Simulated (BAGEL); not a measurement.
**SiNH2Cl2O (SMILES N[Si]([O])(Cl)Cl): UHF/3-21G (density fitting with qzvpp-jkfit)**

What is the vertical doublet–quartet gap of SiNH2Cl2O at UHF/3-21G (density fitting with qzvpp-jkfit)? 

The results are computed with BAGEL 1.2.2.

5 further runs of the same task are left out: 5 that didn't finish.

### 1 Starting point

SiNH2Cl2O: 7 atoms, total charge 0, spin state doublet. As SMILES, `N[Si]([O])(Cl)Cl`. The shape is that of a PBE0-D4/def2-TZVP optimisation. This is one conformer, not always the lowest.

Bond lengths: N1–Si2 1.706 Å, Si2–O3 1.616 Å, Si2–Cl4 2.028 Å, Si2–Cl5 2.028 Å, N1–H6 1.009 Å, N1–H7 1.009 Å. Angles: N1–Si2–O3 100.7°, N1–Si2–Cl4 110.0°, N1–Si2–Cl5 109.9°, O3–Si2–Cl4 113.4°, O3–Si2–Cl5 113.4°, Cl4–Si2–Cl5 109.1°, Si2–N1–H6 119.9°, Si2–N1–H7 119.9°, H6–N1–H7 112.5°.

### 2 The energy at UHF/3-21G (density fitting with qzvpp-jkfit)

Contents of input.json:

```json
{ "bagel" : [

{
  "title" : "molecule",
  "basis" : "3-21g",
  "df_basis" : "qzvpp-jkfit",
  "angstrom" : true,
  "geometry" : [
    { "atom" : "N", "xyz" : [    0.430000,   -0.083200,    0.976600 ] },
    { "atom" : "Si", "xyz" : [   -0.271600,    0.056200,   -0.572500 ] },
    { "atom" : "O", "xyz" : [    0.783100,   -0.791700,   -1.455700 ] },
    { "atom" : "Cl", "xyz" : [   -2.137300,   -0.738800,   -0.562700 ] },
    { "atom" : "Cl", "xyz" : [   -0.384500,    2.009200,   -1.107200 ] },
    { "atom" : "H", "xyz" : [    1.264300,    0.438800,    1.199800 ] },
    { "atom" : "H", "xyz" : [    0.377400,   -0.958600,    1.475900 ] }
  ]
},
{ "title" : "uhf", "nopen" : 1 },
{ "title" : "print", "file" : "orbitals.molden", "orbitals" : true }

]}
```

The run is started by

```sh
$ BAGEL_NUM_THREADS=1 BAGEL input.json > input.out
```

Log:

```text
* using 1 threads per process

  ===============================================================
  ===============================================================

  *** Geometry ***

  { "atom" : "N", "xyz" : [      0.812582,     -0.157225,      1.845507 ] },
  { "atom" : "Si", "xyz" : [     -0.513250,      0.106203,     -1.081868 ] },
  { "atom" : "O", "xyz" : [      1.479845,     -1.496096,     -2.750874 ] },
  { "atom" : "Cl", "xyz" : [     -4.038912,     -1.396130,     -1.063349 ] },
  { "atom" : "Cl", "xyz" : [     -0.726600,      3.796838,     -2.092305 ] },
  { "atom" : "H", "xyz" : [      2.389181,      0.829212,      2.267293 ] },
  { "atom" : "H", "xyz" : [      0.713183,     -1.811491,      2.789047 ] },

  Number of auxiliary basis functions:      574

  Since a DF basis is specified, we compute 2- and 3-index integrals:
    o Being stored without compression. Storage requirement is 0.017 GB

  Number of basis functions:       61
  Number of electrons      :       65

    * METHOD: MOLECULE                             0.29

  *** Open-shell HF ***

  === Nuclear Repulsion ===
   364.1527286513

      * DIIS with orbital gradients will be used.

  === UHF iteration (3-21g) ===
      0      -1331.53366510          0.04590170           0.19
      1      -1331.57046388          0.05075524           0.19
      2      -1331.59095549          0.04945857           0.19
      3      -1331.80184768          0.00441675           0.19
      4      -1331.81340209          0.00443084           0.19
      5      -1331.82621934          0.00457603           0.19
      6      -1331.83614890          0.00398488           0.19
      7      -1331.85379950          0.00159717           0.19
      8      -1331.85490774          0.00068030           0.18
      9      -1331.85480497          0.00158126           0.18
     10      -1331.85556378          0.00065252           0.18
     11      -1331.85589145          0.00022158           0.18
     12      -1331.85594113          0.00004537           0.18
     13      -1331.85594604          0.00002150           0.19
     14      -1331.85594773          0.00000978           0.19
     15      -1331.85594855          0.00000337           0.19
     16      -1331.85594866          0.00000157           0.19
     17      -1331.85594869          0.00000097           0.19
     18      -1331.85594870          0.00000066           0.19
     19      -1331.85594870          0.00000036           0.19
     20      -1331.85594870          0.00000017           0.19
     21      -1331.85594870          0.00000007           0.19
     22      -1331.85594870          0.00000004           0.19
     23      -1331.85594870          0.00000003           0.19
     24      -1331.85594870          0.00000002           0.19
     25      -1331.85594870          0.00000002           0.19
     26      -1331.85594870          0.00000002           0.19
     27      -1331.85594870          0.00000002           0.19
     28      -1331.85594870          0.00000002           0.19
     29      -1331.85594870          0.00000001           0.19
     30      -1331.85594870          0.00000001           0.19
    * SCF iteration converged.

    * S^2 (UHF) is 0.7553

    * Permanent dipole moment:
           (   -0.773526,     0.349620,    -0.722810) a.u.

    * METHOD: UHF                                  6.02

    * METHOD: PRINT                                0.01

  ===============================================================
```

Wall time 6.6 s (1 thread of Arm Neoverse V1, shared host); peak memory 0.11 GiB.

### 3 The quartet

Contents of input.json:

```json
{ "bagel": [

{
  "title": "molecule",
  "basis": "3-21g",
  "df_basis": "qzvpp-jkfit",
  "angstrom": true,
  "geometry": [
    { "atom": "N", "xyz": [    0.430000,   -0.083200,    0.976600 ] },
    { "atom": "Si", "xyz": [   -0.271600,    0.056200,   -0.572500 ] },
    { "atom": "O", "xyz": [    0.783100,   -0.791700,   -1.455700 ] },
    { "atom": "Cl", "xyz": [   -2.137300,   -0.738800,   -0.562700 ] },
    { "atom": "Cl", "xyz": [   -0.384500,    2.009200,   -1.107200 ] },
    { "atom": "H", "xyz": [    1.264300,    0.438800,    1.199800 ] },
    { "atom": "H", "xyz": [    0.377400,   -0.958600,    1.475900 ] }
  ]
},
{ "title": "uhf", "nopen": 3 },
{ "title": "print", "file": "orbitals.molden", "orbitals": true }

]}
```

The run is started by

```sh
$ BAGEL_NUM_THREADS=1 BAGEL input.json > input.out
```

Log:

```text
* using 1 threads per process

  ===============================================================
  ===============================================================

  *** Geometry ***

  { "atom" : "N", "xyz" : [      0.812582,     -0.157225,      1.845507 ] },
  { "atom" : "Si", "xyz" : [     -0.513250,      0.106203,     -1.081868 ] },
  { "atom" : "O", "xyz" : [      1.479845,     -1.496096,     -2.750874 ] },
  { "atom" : "Cl", "xyz" : [     -4.038912,     -1.396130,     -1.063349 ] },
  { "atom" : "Cl", "xyz" : [     -0.726600,      3.796838,     -2.092305 ] },
  { "atom" : "H", "xyz" : [      2.389181,      0.829212,      2.267293 ] },
  { "atom" : "H", "xyz" : [      0.713183,     -1.811491,      2.789047 ] },

  Number of auxiliary basis functions:      574

  Since a DF basis is specified, we compute 2- and 3-index integrals:
    o Being stored without compression. Storage requirement is 0.017 GB

  Number of basis functions:       61
  Number of electrons      :       65

    * METHOD: MOLECULE                             0.29

  *** Open-shell HF ***

  === Nuclear Repulsion ===
   364.1527286513

      * DIIS with orbital gradients will be used.

  === UHF iteration (3-21g) ===
      0      -1331.23116332          0.04245898           0.20
      1      -1331.11730466          0.06049054           0.20
      2      -1330.92942213          0.07261782           0.19
      3      -1331.51432359          0.00735306           0.19
      4      -1331.55460420          0.00575026           0.19
      5      -1331.58373241          0.00216294           0.20
      6      -1331.58747767          0.00103372           0.20
      7      -1331.58897983          0.00070479           0.20
      8      -1331.58960464          0.00045429           0.20
      9      -1331.59018392          0.00028248           0.20
     10      -1331.59041882          0.00019953           0.20
     11      -1331.59056161          0.00011955           0.20
     12      -1331.59065703          0.00008838           0.20
     13      -1331.59070613          0.00006657           0.19
     14      -1331.59073976          0.00003697           0.19
     15      -1331.59074800          0.00002494           0.19
     16      -1331.59075132          0.00001302           0.19
     17      -1331.59075178          0.00000804           0.20
     18      -1331.59075205          0.00000476           0.20
     19      -1331.59075211          0.00000270           0.20
     20      -1331.59075213          0.00000203           0.19
     21      -1331.59075214          0.00000147           0.19
     22      -1331.59075215          0.00000077           0.19
     23      -1331.59075215          0.00000032           0.19
     24      -1331.59075215          0.00000022           0.19
     25      -1331.59075215          0.00000016           0.20
     26      -1331.59075215          0.00000014           0.20
     27      -1331.59075215          0.00000013           0.20
     28      -1331.59075215          0.00000012           0.20
     29      -1331.59075215          0.00000012           0.20
     30      -1331.59075215          0.00000011           0.19
     31      -1331.59075215          0.00000011           0.19
     32      -1331.59075215          0.00000011           0.19
     33      -1331.59075215          0.00000009           0.19
     34      -1331.59075215          0.00000007           0.19
     35      -1331.59075215          0.00000005           0.19
     36      -1331.59075215          0.00000003           0.20
     37      -1331.59075215          0.00000002           0.20
     38      -1331.59075215          0.00000001           0.20
     39      -1331.59075215          0.00000001           0.20
    * SCF iteration converged.

    * S^2 (UHF) is 3.7658

    * Permanent dipole moment:
           (   -1.777265,     0.751729,    -1.903877) a.u.

    * METHOD: UHF                                  8.03

    * METHOD: PRINT                                0.01

  ===============================================================
```

Run time: 8.7 s. Hardware: 1 thread of Arm Neoverse V1, shared host; peak memory 0.11 GiB.

### 4 Summary of results

At UHF/3-21G (density fitting with qzvpp-jkfit):

| quantity | value |
| --- | --- |
| doublet: total energy | -1331.85595 Eh |
| doublet: dipole moment | 2.83 D |
| doublet: ⟨S²⟩ | 0.755 |
| quartet: total energy | -1331.59075 Eh |
| quartet: dipole moment | 6.89 D |
| quartet: ⟨S²⟩ | 3.766 |
| vertical energy of the quartet above the doublet | 7.216 eV |

**Reading.** At this shape the quartet lies 7.22 eV (166 kcal/mol) above the doublet.
